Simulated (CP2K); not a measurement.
# PM3 run of C2H6ClIn (SMILES ClC[CH2][InH2])

What is the vertical singlet–triplet gap of C2H6ClIn at PM3? 

The results are computed with CP2K 2026.2.

4 further runs of the same task are left out: 1 that didn't finish, 3 set aside as unsound or not needed.

## Step 1: The structure to begin with

C2H6ClIn has 10 atoms, charge 0, and is taken as a singlet. SMILES: `ClC[CH2][InH2]`. The shape comes from GFN2-xTB, which is rough for such elements, and wasn't checked as a minimum. This is one conformer, not always the lowest.

Bond lengths: Cl1–C2 1.792 Å, C2–C3 1.517 Å, Cl1–In4 2.664 Å, C3–In4 2.242 Å, C2–H5 1.090 Å, C2–H6 1.092 Å, C3–H7 1.092 Å, C3–H8 1.094 Å, In4–H9 1.720 Å, In4–H10 1.717 Å. Some angles: Cl1–C2–C3 108.4°, C2–Cl1–In4 77.7°, C2–C3–In4 98.1°, Cl1–In4–C3 65.8°, Cl1–C2–H5 105.8°, Cl1–C2–H6 106.6°, C3–C2–H5 111.5°, C3–C2–H6 114.5°, C2–C3–H7 109.6°, C2–C3–H8 110.1°.

## Step 2: Energy and forces at PM3

The input, run.inp:

```
&GLOBAL
 PROJECT run
 RUN_TYPE ENERGY_FORCE
 PRINT_LEVEL MEDIUM
&END
&FORCE_EVAL
 METHOD Quickstep
 &DFT
  &QS
   METHOD PM3
   EPS_DEFAULT 1.0E-10
   &SE
    &COULOMB
     CUTOFF [angstrom] 50
     RC_RANGE [angstrom] 0
    &END
    &EXCHANGE
     CUTOFF [angstrom] 50
     RC_RANGE [angstrom] 0
    &END
   &END
  &END
  ! no periodic images
  &POISSON
   PERIODIC NONE
   POISSON_SOLVER ANALYTIC
  &END
  ! SCF settings
  &SCF
   SCF_GUESS ATOMIC
   EPS_SCF 1.0E-06
   MAX_SCF 80
   ADDED_MOS 4
   &DIAGONALIZATION
    ALGORITHM STANDARD
   &END
   &MIXING
    METHOD DIRECT_P_MIXING
    ALPHA 0.4
   &END
  &END
  &PRINT
   &MOMENTS
    PERIODIC F
    REFERENCE COM
    MAX_MOMENT 1
   &END
   &MO ON
    ENERGIES T
    OCCUPATION_NUMBERS T
    NDIGITS 6
    &EACH
     QS_SCF 0
    &END
    ADD_LAST NUMERIC
   &END
   &HIRSHFELD OFF
   &END
  &END
 &END
 ! atoms, cell and kinds
 &SUBSYS
  ! box in angstrom
  &CELL
   ABC 10.9 12.4 10.6
   PERIODIC NONE
  &END
  &COORD
   Cl    -1.360860     0.381590    -1.213940
   C     -0.791460    -0.966630    -0.179470
   C      0.652630    -0.701000     0.200110
   In     0.566510     1.539090     0.214860
   H     -1.440970    -0.964800     0.696190
   H     -0.947900    -1.885170    -0.748820
   H      0.902180    -1.258790     1.105130
   H      1.320400    -1.037800    -0.598690
   H     -0.347080     2.373420     1.410070
   H      1.446560     2.520090    -0.885420
  &END
  &TOPOLOGY
   &CENTER_COORDINATES
   &END
  &END
 &END
 &PRINT
  &FORCES ON
  &END
 &END
&END
```

On the command line:

```sh
$ OMP_NUM_THREADS=1 cp2k.psmp -i run.inp -o run.out
```

What it wrote:

```text
CP2K| version string:                                       CP2K version 2026.2
[...]
 GLOBAL| Method name                                                        CP2K
[...]
 GLOBAL| Run type                                                   ENERGY_FORCE
[...]
                             - Atoms:                                         10
[...]
                             - Spherical basis functions:                     22
[...]
 Number of electrons:                                                         24
[...]
     1 P_Mix/Diag. 0.40E+00    0.0     0.67691213       -20.3751655955 -2.04E+01
[...]
    16 DIIS/Diag.  0.52E-06    0.0     0.00000098       -25.7425845996 -3.04E-11
  *** SCF run converged in    16 steps ***
  Core-core repulsion energy [eV]:                           1333.30995058758776
  Core Hamiltonian energy [eV]:                             -1014.18486198536755
  Two-electron integral energy [eV]:                        -2039.23287920510506
  Electronic energy [eV]:                                   -2033.80130158792031
  Total energy [eV]:                                         -700.49135100033243
  Atomic reference energy [eV]:                               700.21911878202206
  Heat of formation [kcal/mol]:                                -6.27782458912084
[...]
 SE_DIPOLE| Moment [Debye]          2.36968997       2.97321385       1.30800316
 SE_DIPOLE| Derivative [a.u.]       0.00000000       0.00000000       0.00000000
 ENERGY| Total FORCE_EVAL ( QS ) energy [hartree]            -25.742584599629510
 FORCES| Atomic forces [hartree/bohr]
 FORCES|   Atom     x               y               z               |f|
 FORCES|      1 -9.90412709E-03  4.83637132E-03 -1.26236653E-02   1.67582561E-02
 FORCES|      2  1.35451622E-02  6.78207194E-03  3.19212971E-03   1.54808789E-02
 FORCES|      3 -1.46739034E-02  5.73696657E-03 -8.99659618E-03   1.81431797E-02
 FORCES|      4  1.05592398E-03 -1.38126532E-03  5.08496424E-03   5.37398648E-03
 FORCES|      5 -4.61344846E-03 -2.54588952E-03  8.36462806E-03   9.88597302E-03
 FORCES|      6  2.39136301E-04 -9.43687997E-03 -1.45383934E-03   9.55120613E-03
 FORCES|      7  3.58755777E-03  5.71798607E-03  3.88416254E-03   7.78798139E-03
 FORCES|      8  5.00213400E-03  4.55470295E-04 -1.84924585E-04   5.02623068E-03
 FORCES|      9  5.49531510E-03 -4.66295412E-03 -2.10432882E-03   7.50798434E-03
 FORCES|     10  2.66249589E-04 -5.50187726E-03  4.83746970E-03   7.33093824E-03
 FORCES| Sum     5.06539255E-16  3.05311332E-16 -8.32667268E-17
 FORCES| Total atomic force                                       5.97269097E-16
[...]
```

Run time: 0.28 s. Hardware: 1 thread of Arm Neoverse V1, shared host.

## Step 3: The triplet, same level

The input, qs.inp:

```
&GLOBAL
  PROJECT_NAME qs
  RUN_TYPE ENERGY_FORCE
  PRINT_LEVEL MEDIUM
&END GLOBAL

&FORCE_EVAL
  METHOD QUICKSTEP
  &DFT
    CHARGE 0
    MULTIPLICITY 3
    LSD T
    # Quickstep
    &QS
      METHOD PM3
      EPS_DEFAULT 1.0E-10
      &SE
        &COULOMB
          CUTOFF [angstrom] 50
          RC_RANGE [angstrom] 0
        &END COULOMB
        &EXCHANGE
          CUTOFF [angstrom] 50
          RC_RANGE [angstrom] 0
        &END EXCHANGE
      &END SE
    &END QS
    # no periodic images
    &POISSON
      PERIODIC NONE
      POISSON_SOLVER ANALYTIC
    &END POISSON
    # SCF settings
    &SCF
      SCF_GUESS ATOMIC
      EPS_SCF 1.0E-06
      MAX_SCF 150
      ADDED_MOS 2
      &DIAGONALIZATION
        ALGORITHM STANDARD
      &END DIAGONALIZATION
      &MIXING
        METHOD DIRECT_P_MIXING
        ALPHA 0.4
      &END MIXING
    &END SCF
    # extra output
    &PRINT
      &MOMENTS
        PERIODIC F
        REFERENCE COM
        MAX_MOMENT 1
      &END MOMENTS
      &MO ON
        ENERGIES T
        OCCUPATION_NUMBERS T
        NDIGITS 6
        &EACH
          QS_SCF 0
        &END EACH
        ADD_LAST NUMERIC
      &END MO
      &HIRSHFELD OFF
      &END HIRSHFELD
    &END PRINT
  &END DFT
  # structure
  &SUBSYS
    &CELL
      ABC [angstrom] 10.9 12.4 10.6
      PERIODIC NONE
    &END CELL
    &COORD
      Cl    -1.360860     0.381590    -1.213940
      C     -0.791460    -0.966630    -0.179470
      C      0.652630    -0.701000     0.200110
      In     0.566510     1.539090     0.214860
      H     -1.440970    -0.964800     0.696190
      H     -0.947900    -1.885170    -0.748820
      H      0.902180    -1.258790     1.105130
      H      1.320400    -1.037800    -0.598690
      H     -0.347080     2.373420     1.410070
      H      1.446560     2.520090    -0.885420
    &END COORD
    &TOPOLOGY
      &CENTER_COORDINATES
      &END CENTER_COORDINATES
    &END TOPOLOGY
  &END SUBSYS
  &PRINT
    &FORCES ON
    &END FORCES
  &END PRINT
&END FORCE_EVAL
```

On the command line:

```sh
$ OMP_NUM_THREADS=1 cp2k.psmp -i qs.inp > qs.out 2>&1
```

What it wrote:

```text
CP2K| version string:                                       CP2K version 2026.2
[...]
 GLOBAL| Method name                                                        CP2K
[...]
 GLOBAL| Run type                                                   ENERGY_FORCE
[...]
                             - Atoms:                                         10
[...]
                             - Spherical basis functions:                     22
[...]
 Number of electrons:                                                         13
[...]
     1 P_Mix/Diag. 0.40E+00    0.0     0.40349352       -20.3751655955 -2.04E+01
[...]
    43 DIIS/Diag.  0.12E-06    0.0     0.00000078       -25.6455161352 -3.20E-13
  *** SCF run converged in    43 steps ***
  Core-core repulsion energy [eV]:                           1333.30995058758776
  Core Hamiltonian energy [eV]:                             -1002.28198220661830
  Two-electron integral energy [eV]:                        -2057.75590427036286
  Electronic energy [eV]:                                   -2031.15993434179950
  Total energy [eV]:                                         -697.84998375421185
  Atomic reference energy [eV]:                               700.21911878202206
  Heat of formation [kcal/mol]:                                54.63355595765043
[...]
 SE_DIPOLE| Moment [Debye]          3.29016502       7.31146674       2.30784806
 SE_DIPOLE| Derivative [a.u.]       0.00000000       0.00000000       0.00000000
 ENERGY| Total FORCE_EVAL ( QS ) energy [hartree]            -25.645516135193091
 FORCES| Atomic forces [hartree/bohr]
 FORCES|   Atom     x               y               z               |f|
 FORCES|      1  3.77020241E-03 -2.94063397E-03 -3.38160908E-03   5.85636699E-03
 FORCES|      2  1.74850390E-02  2.55384089E-02  1.02263293E-03   3.09674457E-02
 FORCES|      3 -4.48874334E-02 -4.98145932E-02 -2.10276040E-02   7.02747145E-02
 FORCES|      4  1.03506611E-03  2.24667575E-02  1.32052238E-03   2.25293216E-02
 FORCES|      5 -4.39226962E-03 -5.17142769E-03  1.04712946E-02   1.24773277E-02
 FORCES|      6  3.19167377E-03 -1.24547473E-02 -2.11303205E-04   1.28589331E-02
 FORCES|      7  5.19669296E-03  1.79016674E-02  1.41033332E-02   2.33747582E-02
 FORCES|      8  1.08990320E-02  1.56721713E-02 -6.37713822E-03   2.01264438E-02
 FORCES|      9  7.35631496E-03 -6.90495047E-03 -6.84599702E-04   1.01124867E-02
 FORCES|     10  3.45681909E-04 -4.29265244E-03  4.76447111E-03   6.42234738E-03
 FORCES| Sum    -1.12410081E-15 -6.66133815E-16  5.96744876E-16
 FORCES| Total atomic force                                       1.43646836E-15
[...]
```

It took 0.38 s on 1 thread of Arm Neoverse V1, shared host.

## Step 4: Summary of results

At PM3:

| quantity | value |
| --- | --- |
| singlet: total energy | -25.74258 Eh |
| singlet: dipole moment | 4.02 D |
| singlet: HOMO energy | -10.73 eV |
| singlet: LUMO energy | -2.44 eV |
| singlet: HOMO–LUMO gap | 8.29 eV |
| singlet: heat of formation at this unrelaxed shape | -6.3 kcal/mol |
| singlet: largest force on an atom | 0.933 eV/Å |
| triplet: total energy | -25.64552 Eh |
| triplet: dipole moment | 8.34 D |
| triplet: HOMO energy (highest over α and β) | -8.25 eV |
| triplet: LUMO energy (lowest over α and β) | -5.17 eV |
| triplet: heat of formation at this unrelaxed shape | 54.6 kcal/mol |
| triplet: largest force on an atom | 3.614 eV/Å |
| vertical energy of the triplet above the singlet | 2.641 eV |

In words: At this shape the triplet lies 2.64 eV (255 kJ/mol) above the singlet. The largest force (singlet) is 0.93 eV/Å: the shape isn't a stationary point for this species at this level.
